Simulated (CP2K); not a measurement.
# CH2BF3O (SMILES OC(F)B(F)F): PM3

Aim: the vertical ionisation energy of CH2BF3O at PM3, from 2 runs. 

Program for the calculation: CP2K 2026.2.

2 further runs of the same task are left out: 2 set aside as unsound or not needed.

## 1. The molecule

CH2BF3O: 8 atoms, total charge 0, spin state singlet. SMILES: `OC(F)B(F)F`. The coordinates come from a PBE0-D4/def2-TZVP relaxation. This is one conformer, not always the lowest.

Bond lengths: O1–C2 1.380 Å, C2–F3 1.386 Å, C2–B4 1.595 Å, B4–F5 1.314 Å, B4–F6 1.309 Å, O1–H7 0.962 Å, C2–H8 1.100 Å. Angles: O1–C2–F3 110.6°, O1–C2–B4 107.3°, F3–C2–B4 110.4°, C2–B4–F5 119.4°, C2–B4–F6 122.0°, F5–B4–F6 118.6°, O1–C2–H8 111.6°, F3–C2–H8 105.5°, B4–C2–H8 111.5°, C2–O1–H7 109.7°.

## 2. The energy at PM3

The input, molecule.xyz:

```xyz
8

O     -0.197300    -1.323900     0.466200
C      0.446500    -0.164100     0.086400
F      1.166700     0.362800     1.146700
B     -0.673500     0.866000    -0.392200
F     -1.258000     0.689100    -1.556000
F     -1.023000     1.898300     0.333000
H      0.445400    -2.033100     0.566400
H      1.185400    -0.352200    -0.706200
```

The input, mol.inp:

```
&GLOBAL
  PROJECT mol
  RUN_TYPE ENERGY
  PRINT_LEVEL MEDIUM
&END GLOBAL

&FORCE_EVAL
  METHOD QUICKSTEP
  &DFT
    ! Quickstep
    &QS
      METHOD PM3
      EPS_DEFAULT 1.0E-10
      &SE
        &COULOMB
          CUTOFF [angstrom] 50
          RC_RANGE [angstrom] 0
        &END COULOMB
        &EXCHANGE
          CUTOFF [angstrom] 50
          RC_RANGE [angstrom] 0
        &END EXCHANGE
      &END SE
    &END QS
    ! cluster boundary conditions
    &POISSON
      PERIODIC NONE
      POISSON_SOLVER ANALYTIC
    &END POISSON
    &SCF
      SCF_GUESS ATOMIC
      EPS_SCF 1.0E-06
      MAX_SCF 50
      &OT
        MINIMIZER DIIS
        PRECONDITIONER FULL_SINGLE_INVERSE
      &END OT
      &OUTER_SCF
        EPS_SCF 1.0E-06
        MAX_SCF 10
      &END OUTER_SCF
    &END SCF
    ! extra output
    &PRINT
      &MOMENTS
        PERIODIC F
        REFERENCE COM
        MAX_MOMENT 1
      &END MOMENTS
      &MO_CUBES
        NLUMO 3
        NHOMO -1
        WRITE_CUBE F
      &END MO_CUBES
      &HIRSHFELD OFF
      &END HIRSHFELD
    &END PRINT
  &END DFT
  ! atoms, cell and kinds
  &SUBSYS
    ! vacuum box
    &CELL
      ABC 14.4 15.9 14.7
      PERIODIC NONE
    &END CELL
    &TOPOLOGY
      COORD_FILE_NAME molecule.xyz
      COORD_FILE_FORMAT XYZ
      &CENTER_COORDINATES
      &END CENTER_COORDINATES
    &END TOPOLOGY
  &END SUBSYS
&END FORCE_EVAL
```

Launch:

```console
$ OMP_NUM_THREADS=1 cp2k.psmp -i mol.inp > mol.out 2>&1
```

Standard output:

```text
CP2K| version string:                                       CP2K version 2026.2
 CP2K| Input file name                                                   mol.inp

 GLOBAL| Basis set file name                                           BASIS_SET
 GLOBAL| Potential file name                                           POTENTIAL
 GLOBAL| Coordinate file name                                       molecule.xyz
 GLOBAL| Method name                                                        CP2K
 GLOBAL| Project name                                                        mol
 GLOBAL| Run type                                                         ENERGY
 GLOBAL| FFT library                                                       FFTW3
 GLOBAL| Diagonalization library                                       ScaLAPACK
 GLOBAL| Global print level                                               MEDIUM
 GLOBAL| Total number of message passing processes                             1
 GLOBAL| Number of threads for this process                                    1
 GLOBAL| CPU model name                                                  UNKNOWN

 CELL| Volume [angstrom^3]:                                          3365.712000
 CELL| Vector a [angstrom]:      14.400     0.000     0.000   |a| =    14.400000
 CELL| Vector b [angstrom]:       0.000    15.900     0.000   |b| =    15.900000
 CELL| Vector c [angstrom]:       0.000     0.000    14.700   |c| =    14.700000
 CELL| Angle (b,c), alpha [degree]:                                    90.000000
 CELL| Angle (a,c), beta  [degree]:                                    90.000000
 CELL| Angle (a,b), gamma [degree]:                                    90.000000
 CELL| Numerically orthorhombic:                                             YES
 CELL| Periodicity                                                          NONE

 GENERATE|  Preliminary Number of Bonds generated:                             0
 GENERATE|  Achieved consistency in connectivity generation.

                                   2008 - 2015

 SEMIEMPIRICAL|                             Coulomb Integral cutoff/taper values
 SEMIEMPIRICAL| Cutoff [a.u.]                                             94.486
 SEMIEMPIRICAL| Taper  [a.u.]                                             94.486
 SEMIEMPIRICAL| Range  [a.u.]                                              0.000

 SEMIEMPIRICAL|                            Exchange Integral cutoff/taper values
 SEMIEMPIRICAL| Cutoff [a.u.]                                             94.486
 SEMIEMPIRICAL| Taper  [a.u.]                                             94.486
 SEMIEMPIRICAL| Range  [a.u.]                                              0.000

 ATOMIC KIND INFORMATION

  1. Atomic kind: O                                     Number of atoms:       1

     Orbital Basis Set                                             Oxygen_STO-6G

       Number of orbital shell sets:                                           2
       Number of orbital shells:                                               2
       Number of primitive Cartesian functions:                               12
       Number of Cartesian basis functions:                                    4
       Number of spherical basis functions:                                    4
       Norm type:                                                              2

     AE Potential information for                                         Oxygen
       Gaussian exponent of the core charge distribution:               3.753049
       Electronic configuration (s p d ...):                       2   4   0   0

  2. Atomic kind: C                                     Number of atoms:       1

     Orbital Basis Set                                             Carbon_STO-6G

       Number of orbital shell sets:                                           2
       Number of orbital shells:                                               2
       Number of primitive Cartesian functions:                               12
       Number of Cartesian basis functions:                                    4
       Number of spherical basis functions:                                    4
       Norm type:                                                              2

     AE Potential information for                                         Carbon
       Gaussian exponent of the core charge distribution:               3.373250
       Electronic configuration (s p d ...):                       2   2   0   0

  3. Atomic kind: F                                     Number of atoms:       3

     Orbital Basis Set                                           Fluorine_STO-6G

       Number of orbital shell sets:                                           2
       Number of orbital shells:                                               2
       Number of primitive Cartesian functions:                               12
       Number of Cartesian basis functions:                                    4
       Number of spherical basis functions:                                    4
       Norm type:                                                              2

     AE Potential information for                                       Fluorine
       Gaussian exponent of the core charge distribution:               3.858025
       Electronic configuration (s p d ...):                       2   5   0   0

  4. Atomic kind: B                                     Number of atoms:       1

     Orbital Basis Set                                              Boron_STO-6G

       Number of orbital shell sets:                                           2
       Number of orbital shells:                                               2
       Number of primitive Cartesian functions:                               12
       Number of Cartesian basis functions:                                    4
       Number of spherical basis functions:                                    4
       Norm type:                                                              2

     AE Potential information for                                          Boron
       Gaussian exponent of the core charge distribution:               2.974420
       Electronic configuration (s p d ...):                       2   1   0   0

  5. Atomic kind: H                                     Number of atoms:       2

     Orbital Basis Set                                           Hydrogen_STO-6G

       Number of orbital shell sets:                                           1
       Number of orbital shells:                                               1
       Number of primitive Cartesian functions:                                6
       Number of Cartesian basis functions:                                    1
       Number of spherical basis functions:                                    1
       Norm type:                                                              2

     AE Potential information for                                       Hydrogen
       Gaussian exponent of the core charge distribution:              12.500000
       Electronic configuration (s p d ...):                       1   0   0   0

 MOLECULE KIND INFORMATION

 All atoms are their own molecule, skipping detailed information

 TOTAL NUMBERS AND MAXIMUM NUMBERS

  Total number of            - Atomic kinds:                                   5
                             - Atoms:                                          8
                             - Shell sets:                                    14
                             - Shells:                                        14
                             - Primitive Cartesian functions:                 84
                             - Cartesian basis functions:                     26
                             - Spherical basis functions:                     26

  Maximum angular momentum of the orbital basis functions:                     1

 MODULE QUICKSTEP: ATOMIC COORDINATES IN ANGSTROM

   Atom Kind Element         X             Y             Z       Z(eff)     Mass
      1    1 O     8      7.039000      6.693500      8.020850   6.0000  15.9994
      2    2 C     6      7.682800      7.853300      7.641050   4.0000  12.0107
      3    3 F     9      8.403000      8.380200      8.701350   7.0000  18.9984
[... 4 lines of this table left out ...]
      8    5 H     1      8.421700      7.665200      6.848450   1.0000   1.0079

 SCF PARAMETERS         Density guess:                                    ATOMIC
                        --------------------------------------------------------
                        max_scf:                                              50
                        max_scf_history:                                       0
                        max_diis:                                              4
                        --------------------------------------------------------
                        eps_scf:                                        1.00E-06
                        eps_scf_history:                                0.00E+00
                        eps_diis:                                       0.00E+00
                        eps_eigval:                                     1.00E-05
                        --------------------------------------------------------
                        level_shift [a.u.]:                             0.000000
                        --------------------------------------------------------
                        Outer loop SCF in use
                        No variables optimised in outer loop
                        eps_scf                                         1.00E-06
                        max_scf                                               10
                        No outer loop optimization
                        step_size                                       5.00E-01

 PW_GRID| Information for grid number                                          1
 PW_GRID| Cutoff [a.u.]                                                      1.0
 PW_GRID| spherical cutoff:                                                   NO
 PW_GRID|   Bounds   1             -7       7                Points:          15
 PW_GRID|   Bounds   2             -7       7                Points:          15
 PW_GRID|   Bounds   3             -7       7                Points:          15
 PW_GRID| Volume element (a.u.^3)   6.730         Volume (a.u.^3)     22712.9507
 PW_GRID| Grid span                                                    FULLSPACE

 POISSON| Solver                                                        ANALYTIC
 POISSON| Periodicity                                                       NONE

 Extrapolation method: initial_guess

 Number of electrons:                                                         36
 Number of occupied orbitals:                                                 18
 Number of molecular orbitals:                                                18

 Number of orbital functions:                                                 26
 Number of independent orbital functions:                                     26

 SCF WAVEFUNCTION OPTIMIZATION

  ----------------------------------- OT ---------------------------------------
  Minimizer      : DIIS                : direct inversion
                                         in the iterative subspace
                                         using   7 DIIS vectors
                                         safer DIIS on
  Preconditioner : FULL_SINGLE_INVERSE : inversion of
                                         H + eS - 2*(Sc)(c^T*H*c+const)(Sc)^T
  Precond_solver : DEFAULT
  stepsize       :    0.08000000                  energy_gap     :    0.08000000
  eps_taylor     :   0.10000E-15                  max_taylor     :             4
  ----------------------------------- OT ---------------------------------------

  Step     Update method      Time    Convergence         Total energy    Change
  ------------------------------------------------------------------------------
     1 OT DIIS     0.80E-01    0.0     0.29236350       -60.8748418801 -6.09E+01
     2 OT DIIS     0.80E-01    0.0     0.21265959       -63.3070224188 -2.43E+00
     3 OT DIIS     0.80E-01    0.0     0.15128037       -64.2771300575 -9.70E-01
[... 46 lines of this table left out ...]
    50 OT DIIS     0.80E-01    0.0     0.00041946       -67.1035786946 -1.25E-04

  Leaving inner SCF loop after reaching    50 steps.

  Core-core repulsion energy [eV]:                           2977.35552446270640
  Core Hamiltonian energy [eV]:                             -3126.88443275042755
  Two-electron integral energy [eV]:                        -3352.90465944162588
  Electronic energy [eV]:                                   -4803.33676247124095

  Total energy [eV]:                                        -1825.98123800853386

  Atomic reference energy [eV]:                              1814.23398399784901
  Heat of formation [kcal/mol]:                              -270.89813447007270

  outer SCF iter =    1 RMS gradient =   0.42E-03 energy =        -67.1035786946

  ----------------------------------- OT ---------------------------------------
  Minimizer      : DIIS                : direct inversion
                                         in the iterative subspace
                                         using   7 DIIS vectors
                                         safer DIIS on
  Preconditioner : FULL_SINGLE_INVERSE : inversion of
                                         H + eS - 2*(Sc)(c^T*H*c+const)(Sc)^T
  Precond_solver : DEFAULT
  stepsize       :    0.08000000                  energy_gap     :    0.08000000
  eps_taylor     :   0.10000E-15                  max_taylor     :             4
  ----------------------------------- OT ---------------------------------------

  Step     Update method      Time    Convergence         Total energy    Change
  ------------------------------------------------------------------------------
     1 OT DIIS     0.80E-01    0.0     0.00301264       -67.1036837806 -1.05E-04
     2 OT DIIS     0.80E-01    0.0     0.00231805       -67.1039835175 -3.00E-04
     3 OT DIIS     0.80E-01    0.0     0.00079124       -67.1044292225 -4.46E-04
[... 10 lines of this table left out ...]
    14 OT DIIS     0.80E-01    0.0     0.00000071       -67.1045009794 -8.87E-11

  *** SCF run converged in    14 steps ***

  Core-core repulsion energy [eV]:                           2977.35552446270640
  Core Hamiltonian energy [eV]:                             -3126.48912932957637
  Two-electron integral energy [eV]:                        -3353.74545956996781
  Electronic energy [eV]:                                   -4803.36185911456050

  Total energy [eV]:                                        -1826.00633465185342

  Atomic reference energy [eV]:                              1814.23398399784901
  Heat of formation [kcal/mol]:                              -271.47687685961614

  outer SCF iter =    2 RMS gradient =   0.71E-06 energy =        -67.1045009794
  outer SCF loop converged in   2 iterations or   64 steps

 POPULATION ANALYSIS

  # Atom   Element   Kind        Atomic population                    Net charge
       1      O         1                 6.294491                     -0.294491
       2      C         2                 4.009395                     -0.009395
       3      F         3                 7.170404                     -0.170404
[... 4 lines of this table left out ...]
       8      H         5                 0.956604                      0.043396
 # Total charge                          36.000000                     -0.000000

 SE_DIPOLE| Dipole type                                             non-periodic
 SE_DIPOLE| Moment [a.u.]          -0.42732179       0.40945271       0.47525724
 SE_DIPOLE| Moment [Debye]         -1.08614355       1.04072488       1.20798331
 SE_DIPOLE| Derivative [a.u.]       0.00000000       0.00000000       0.00000000

 *** WARNING in qs_scf_post_se.F:140 :: Printing of MO cube files not ***
 *** implemented for Semi-Empirical method.                           ***

 ENERGY| Total FORCE_EVAL ( QS ) energy [hartree]            -67.104500979353773

 MEMORY| Estimated peak process memory [MiB]                                 139

 -------------------------------------------------------------------------------
 ----                             MULTIGRID INFO                            ----
 -------------------------------------------------------------------------------
 total grid count     :          2970              cutoff [a.u.]            1.00

 -------------------------------------------------------------------------------
 -                                                                             -
 -                                T I M I N G                                  -
 -                                                                             -
 -------------------------------------------------------------------------------
 SUBROUTINE                       CALLS  ASD         SELF TIME        TOTAL TIME
                                MAXIMUM       AVERAGE  MAXIMUM  AVERAGE  MAXIMUM
 CP2K                                 1  1.0    0.002    0.002    0.398    0.398
 qs_energies                          1  2.0    0.000    0.000    0.390    0.390
 scf_env_do_scf                       1  3.0    0.000    0.000    0.388    0.388
 scf_env_do_scf_inner_loop           64  4.0    0.003    0.003    0.378    0.378
 qs_scf_new_mos                      64  5.0    0.000    0.000    0.341    0.341
 qs_scf_loop_do_ot                   64  6.0    0.000    0.000    0.340    0.340
 ot_scf_mini                         64  7.0    0.000    0.000    0.325    0.325
 dbcsr_multiply_generic            1362 10.2    0.019    0.019    0.289    0.289
 ot_mini                             64  8.0    0.000    0.000    0.221    0.221
 qs_ot_get_derivative                64  9.0    0.000    0.000    0.185    0.185
 make_m2s                          2724 11.2    0.009    0.009    0.122    0.122
 qs_ot_get_derivative_diag           49 10.0    0.001    0.001    0.108    0.108
 multiply_cannon                   1362 11.2    0.048    0.048    0.080    0.080
 qs_ot_get_p                         66  7.9    0.000    0.000    0.076    0.076
 make_images                       2724 12.2    0.023    0.023    0.065    0.065
 -------------------------------------------------------------------------------

 -------------------------------------------------------------------------------
```

It took 0.6 s on 1 thread of Arm Neoverse V2, shared host.

(Continued in part 2 of 2.)
